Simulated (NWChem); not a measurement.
Atomisation of bromotrifluoromethane (CBrF$_{3}$)

SMILES: FC(F)(F)Br
```xyz
5

F      1.2957    -0.5533     1.0725
C      0.8140     0.0419     0.0000
F      1.2957    -0.5533    -1.0725
F      1.2001     1.3019     0.0000
Br    -1.1145    -0.0574     0.0000
```
Charge 0, spin multiplicity 1.

Program: NWChem. The geometry was optimised at PBE0/def2-SVP, a minimum by its harmonic frequencies.

Basis set: def2-TZVP. The atomisation energy is electronic alone: no zero-point, thermal, spin-orbit or counterpoise terms. No value is extrapolated to the basis-set limit. Free atoms are single determinants with multiplicities F 2, C 3, Br 2.

The Hamiltonian is non-relativistic. B3LYP has NWChem's definition, with VWN1-RPA local correlation. The stability of the SCF solutions was not checked.

Problem. Order these methods by the atomisation energy they give, lowest first: BP86, PBE, B3LYP, PBE0, BHandHLYP.

Solution. BHandHLYP (381.2 kcal/mol), B3LYP (410.1 kcal/mol), PBE0 (422.4 kcal/mol), BP86 (438.8 kcal/mol), PBE (445.9 kcal/mol)
